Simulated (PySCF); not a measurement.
# C₅H₄OP₂: a tour of settings, part 2 of 2

PySCF 2.14.0. Atoms count from 0.

### 5 J couplings: wB97X/pcseg-1

Job settings and geometry (Å):

```
{"job": {"kind": "j", "xc": "wB97X", "basis": "pcseg-1", "grid": 1}, "charge": 0, "multiplicity": 1}
O      3.220105    -0.087109    -0.205998
C      2.299964     0.401780     0.395976
C      0.873287     0.146843     0.141778
C      0.544823    -0.729351    -0.877433
P     -1.011186    -1.245268    -1.431920
C     -2.078929    -0.367776    -0.365842
C     -1.769705     0.503443     0.645061
P     -0.207240     1.024966     1.206432
H      2.468355     1.116752     1.229123
H      1.394401    -1.156348    -1.405009
H     -3.133425    -0.553111    -0.549090
H     -2.599254     0.944493     1.190894
```

Method: wB97X/pcseg-1 indirect spin-spin coupling, non-relativistic, gas phase.

Log:

```text
final grid: 53792 points
cycle   1  E = -950.5119483578  dE =  1.703e+00  |g| = 7.716e-01  |ddm| = 4.123e+00
cycle   2  E = -950.3995153621  dE =  1.124e-01  |g| = 1.170e+00  |ddm| = 2.054e+00
cycle   3  E = -950.6527086500  dE = -2.532e-01  |g| = 5.035e-02  |ddm| = 1.261e+00
cycle   4  E = -950.6535667687  dE = -8.581e-04  |g| = 3.473e-02  |ddm| = 1.446e-01
cycle   5  E = -950.6539153450  dE = -3.486e-04  |g| = 1.197e-02  |ddm| = 5.727e-02
cycle   6  E = -950.6539654285  dE = -5.008e-05  |g| = 3.596e-03  |ddm| = 2.849e-02
cycle   7  E = -950.6539709713  dE = -5.543e-06  |g| = 1.587e-03  |ddm| = 1.001e-02
cycle   8  E = -950.6539722275  dE = -1.256e-06  |g| = 5.534e-04  |ddm| = 4.924e-03
cycle   9  E = -950.6539723929  dE = -1.654e-07  |g| = 1.674e-04  |ddm| = 1.709e-03
cycle  10  E = -950.6539724230  dE = -3.007e-08  |g| = 6.495e-05  |ddm| = 6.014e-04
cycle  11  E = -950.6539724282  dE = -5.181e-09  |g| = 2.295e-05  |ddm| = 2.647e-04
cycle  12  E = -950.6539724288  dE = -6.439e-10  |g| = 1.217e-05  |ddm| = 9.396e-05
converged SCF energy = -950.6539724288

Indirect spin-spin couplings (Hz)
  i      j    bonds     total        FC       PSO       DSO        SD
  0 O    1 C    1      9.566   -10.004    19.643    -0.073         -
  0 O    2 C    2     -0.823    -0.316    -0.528     0.021         -
  0 O    3 C    3     -4.097    -3.544    -0.543    -0.011         -
  0 O    4 P    4     13.795     3.963     0.933     0.036     8.863
  0 O    5 C    5     -2.026    -1.987    -0.068     0.029         -
  0 O    6 C    4      1.423     1.379     0.007     0.037         -
  0 O    7 P    3    -20.614    -7.842    -0.779     0.066   -12.059
  0 O    8 H    2     -2.253    -5.527     2.911     0.362         -
  0 O    9 H    4      0.471     0.690    -0.010    -0.209         -
  0 O   10 H    6      0.673     0.588    -0.057     0.142         -
  0 O   11 H    5     -0.389    -0.572     0.021     0.162         -
  1 C    2 C    1     60.038    61.679    -1.970     0.329         -
  1 C    3 C    2     -3.152    -3.770     0.577     0.041         -
  1 C    4 P    3     11.155     7.750     0.833    -0.072     2.644
  1 C    5 C    4     -3.166    -3.126     0.001    -0.041         -
  1 C    6 C    3      9.006     9.087    -0.027    -0.053         -
  1 C    7 P    2     54.740    57.838    -0.472     0.067    -2.694
  1 C    8 H    1    162.881   162.810    -1.077     1.148         -
  1 C    9 H    3      6.506     6.569    -0.233     0.169         -
  1 C   10 H    5      1.526     1.637     0.164    -0.274         -
  2 C    3 C    1     70.111    77.030    -7.227     0.307         -
  2 C    4 P    2    -40.388   -28.005     2.817     0.002   -15.202
  2 C    5 C    3     17.236    16.460     0.732     0.045         -
  2 C    6 C    2     -8.805    -8.537    -0.306     0.039         -
  2 C    7 P    1     16.045    42.354   -44.154     0.286    17.558
  2 C    8 H    2     24.463    24.821    -0.397     0.039         -
  2 C    9 H    2     -4.741    -3.466    -1.242    -0.034         -
  2 C   10 H    4     -3.509    -3.426     0.226    -0.309         -
  2 C   11 H    3      8.603     9.067    -0.060    -0.404         -
  3 C    4 P    1     13.545    39.647   -44.965     0.234    18.629
  3 C    5 C    2     -8.872    -9.015     0.120     0.023         -
  3 C    6 C    3     17.949    17.209     0.707     0.033         -
  3 C    7 P    2    -45.698   -28.546     0.244    -0.011   -17.383
  3 C    8 H    3      2.797     2.838     0.349    -0.391         -
  3 C    9 H    1    147.375   147.035    -0.730     1.069         -
  3 C   10 H    3      9.383     9.824     0.006    -0.448         -
  3 C   11 H    4     -3.463    -3.354     0.234    -0.343         -
  4 P    5 C    1      5.121    29.447   -41.885     0.219    17.341
  4 P    6 C    2    -41.479   -28.638     2.717    -0.031   -15.526
  4 P    7 P    3    215.031    66.831    -3.188    -0.069   151.456
  4 P    8 H    4     -0.680    -0.439     0.115    -0.454     0.098
  4 P    9 H    2     25.028    34.511    -9.088    -0.268    -0.126
  4 P   10 H    2     26.687    35.846    -8.712    -0.308    -0.139
  4 P   11 H    3     10.984    12.322    -0.099    -0.616    -0.623
  5 C    6 C    1     70.850    78.218    -7.610     0.243         -
  5 C    7 P    2    -41.320   -29.541     4.423    -0.027   -16.175
  5 C    8 H    5      0.260     0.417     0.080    -0.237         -
  5 C    9 H    3      9.732    10.167     0.003    -0.438         -
  5 C   10 H    1    145.797   145.395    -0.531     0.933         -
  5 C   11 H    2     -4.224    -2.899    -1.073    -0.252         -
  6 C    7 P    1     12.435    36.879   -42.476     0.227    17.805
  6 C    8 H    4     -0.160     0.085     0.043    -0.288         -
  6 C    9 H    4     -3.189    -3.114     0.267    -0.342         -
  6 C   10 H    2     -3.881    -2.570    -1.066    -0.245         -
  6 C   11 H    1    146.019   145.430    -0.358     0.947         -
  7 P    8 H    3      3.907     4.819    -1.195     0.359    -0.076
  7 P    9 H    3      8.642    10.314    -0.507    -0.596    -0.570
  7 P   10 H    3     12.563    13.647     0.121    -0.606    -0.599
  7 P   11 H    2     27.731    36.809    -8.790    -0.286    -0.002
  8 H    9 H    4     -0.574    -0.033     1.159    -1.700         -
  8 H   10 H    6     -0.537    -0.022     0.615    -1.130         -
  8 H   11 H    5     -0.698    -0.094     0.466    -1.070         -
  9 H   10 H    4     -0.289     0.712     0.893    -1.894         -
  9 H   11 H    5      0.662     1.395     0.951    -1.684         -
 10 H   11 H    3      9.728     9.649    -0.003     0.083         -
```

It took 66 s on 1 thread of Arm Neoverse N1, shared host; peak memory 0.86 GiB.

A normal end doesn't make this result sound: the reference is near a triplet instability, so Fermi-contact and spin-dipole terms are unreliable. Its HOMO lies at -9.47 eV, against -6.08 eV in step 3 (BLYP/aug-pcSseg-1), a different level, so the two don't compare directly.

### 6 Nuclear shieldings: PBE0/pcSseg-1

The job, as its differences from that of step 5:

```diff
@@ -1,2 +1,2 @@
-{"job": {"kind": "j", "xc": "wB97X", "basis": "pcseg-1", "grid": 1}, "charge": 0, "multiplicity": 1}
+{"job": {"kind": "nmr", "xc": "PBE0", "basis": "pcSseg-1", "pop": false}, "charge": 0, "multiplicity": 1}
 O      3.220105    -0.087109    -0.205998
```

Method: GIAO PBE0/pcSseg-1 NMR shielding, non-relativistic, gas phase.

Log:

```text
coarse grid: 12248 points
cycle   1  E = -950.0244864910  dE =  1.402e+00  |g| = 7.603e-01  |ddm| = 3.802e+00
cycle   2  E = -949.5763045806  dE =  4.482e-01  |g| = 1.656e+00  |ddm| = 2.937e+00
cycle   3  E = -950.1395894682  dE = -5.633e-01  |g| = 1.237e-01  |ddm| = 2.378e+00
cycle   4  E = -950.1411027650  dE = -1.513e-03  |g| = 9.832e-02  |ddm| = 2.573e-01
cycle   5  E = -950.1437404774  dE = -2.638e-03  |g| = 1.533e-02  |ddm| = 1.425e-01
cycle   6  E = -950.1437867206  dE = -4.624e-05  |g| = 8.391e-03  |ddm| = 2.554e-02
cycle   7  E = -950.1438056776  dE = -1.896e-05  |g| = 2.713e-03  |ddm| = 1.119e-02
cycle   8  E = -950.1438077017  dE = -2.024e-06  |g| = 7.946e-04  |ddm| = 3.759e-03
final grid: 112592 points
cycle   9  E = -950.2035398211  dE = -4.089e-06  |g| = 1.264e-02  |ddm| = 2.420e-02
cycle  10  E = -950.2034459685  dE =  9.385e-05  |g| = 2.465e-02  |ddm| = 3.547e-02
cycle  11  E = -950.2035738863  dE = -1.279e-04  |g| = 2.218e-03  |ddm| = 2.500e-02
cycle  12  E = -950.2035750136  dE = -1.127e-06  |g| = 2.712e-04  |ddm| = 2.469e-03
cycle  13  E = -950.2035750284  dE = -1.481e-08  |g| = 1.638e-04  |ddm| = 6.401e-04
cycle  14  E = -950.2035750363  dE = -7.914e-09  |g| = 5.198e-05  |ddm| = 2.432e-04
cycle  15  E = -950.2035750370  dE = -6.844e-10  |g| = 1.835e-05  |ddm| = 7.717e-05
converged SCF energy = -950.2035750370

GIAO shielding tensors (ppm)
atom      isotropic    diamagn.    paramagn.     s11        s22        s33       span
  0 O     -332.007     398.889    -730.896   -985.822   -397.510    387.311   1373.133
  1 C       -9.233     243.936    -253.169    -96.665    -11.762     80.728    177.393
  2 C       13.882     266.942    -253.060   -143.021     10.698    173.968    316.989
  3 C       16.896     260.254    -243.358   -154.884      7.801    197.770    352.654
  4 P       61.475     967.264    -905.788   -297.184    -42.796    524.406    821.590
  5 C       16.206     261.350    -245.145   -155.981     20.457    184.141    340.122
  6 C       19.567     261.474    -241.907   -147.974     22.877    183.797    331.771
  7 P       27.511     968.418    -940.907   -385.254    -62.659    530.445    915.699
  8 H       21.338      27.358      -6.020     18.227     22.029     23.760      5.533
  9 H       20.807      32.042     -11.235     17.725     18.173     26.522      8.797
 10 H       21.785      29.410      -7.625     18.970     19.338     27.047      8.076
 11 H       21.621      29.853      -8.232     19.030     19.152     26.681      7.651
```

Wall time 35 s (1 thread of Arm Neoverse N1, shared host); peak memory 0.81 GiB.

This run: δ C1 196.2, C2 173.0, C5 170.7, C3 170.0, H9 10.91, H8 10.38 ppm.

### 7 What came out

This closing draws on all 2 parts.

```
                                         quantity                                            value
            13C shifts against TMS (LDA/pcSseg-1)            204.0, 174.1, 172.1, 170.3, 169.8 ppm
             1H shifts against TMS (LDA/pcSseg-1)                    10.74, 10.67, 10.16, 9.90 ppm
            17O shifts against H2O (LDA/pcSseg-1)                                        700.2 ppm
            31P shifts against PH3 (LDA/pcSseg-1)                                 630.8, 597.4 ppm
largest coupling of the table (BLYP/aug-pcSseg-1)                          1J(C,H) C1–H8, 175.6 Hz
                    property runs in this session  5, of which 0 failed and 1 gave unsound results
```

In words: Single values in the summary come from the first run of each kind that ended normally (LDA/pcSseg-1; BLYP/aug-pcSseg-1), which need not be the best level. At LDA/pcSseg-1: The largest span, 1438 ppm, is at O0, where the paramagnetic term is -755 ppm. NICS(1)zz of -23 ppm above the planar ring from C2 marks a diatropic (aromatic) ring current. In the run at BLYP/aug-pcSseg-1, the largest coupling of the table is C1–H8, 175.6 Hz, of which the Fermi-contact term gives 175.2 Hz. Couplings across rotatable bonds belong to this one conformer; where others are populated, the observed values are averages. Couplings from bases without tight functions are rough.
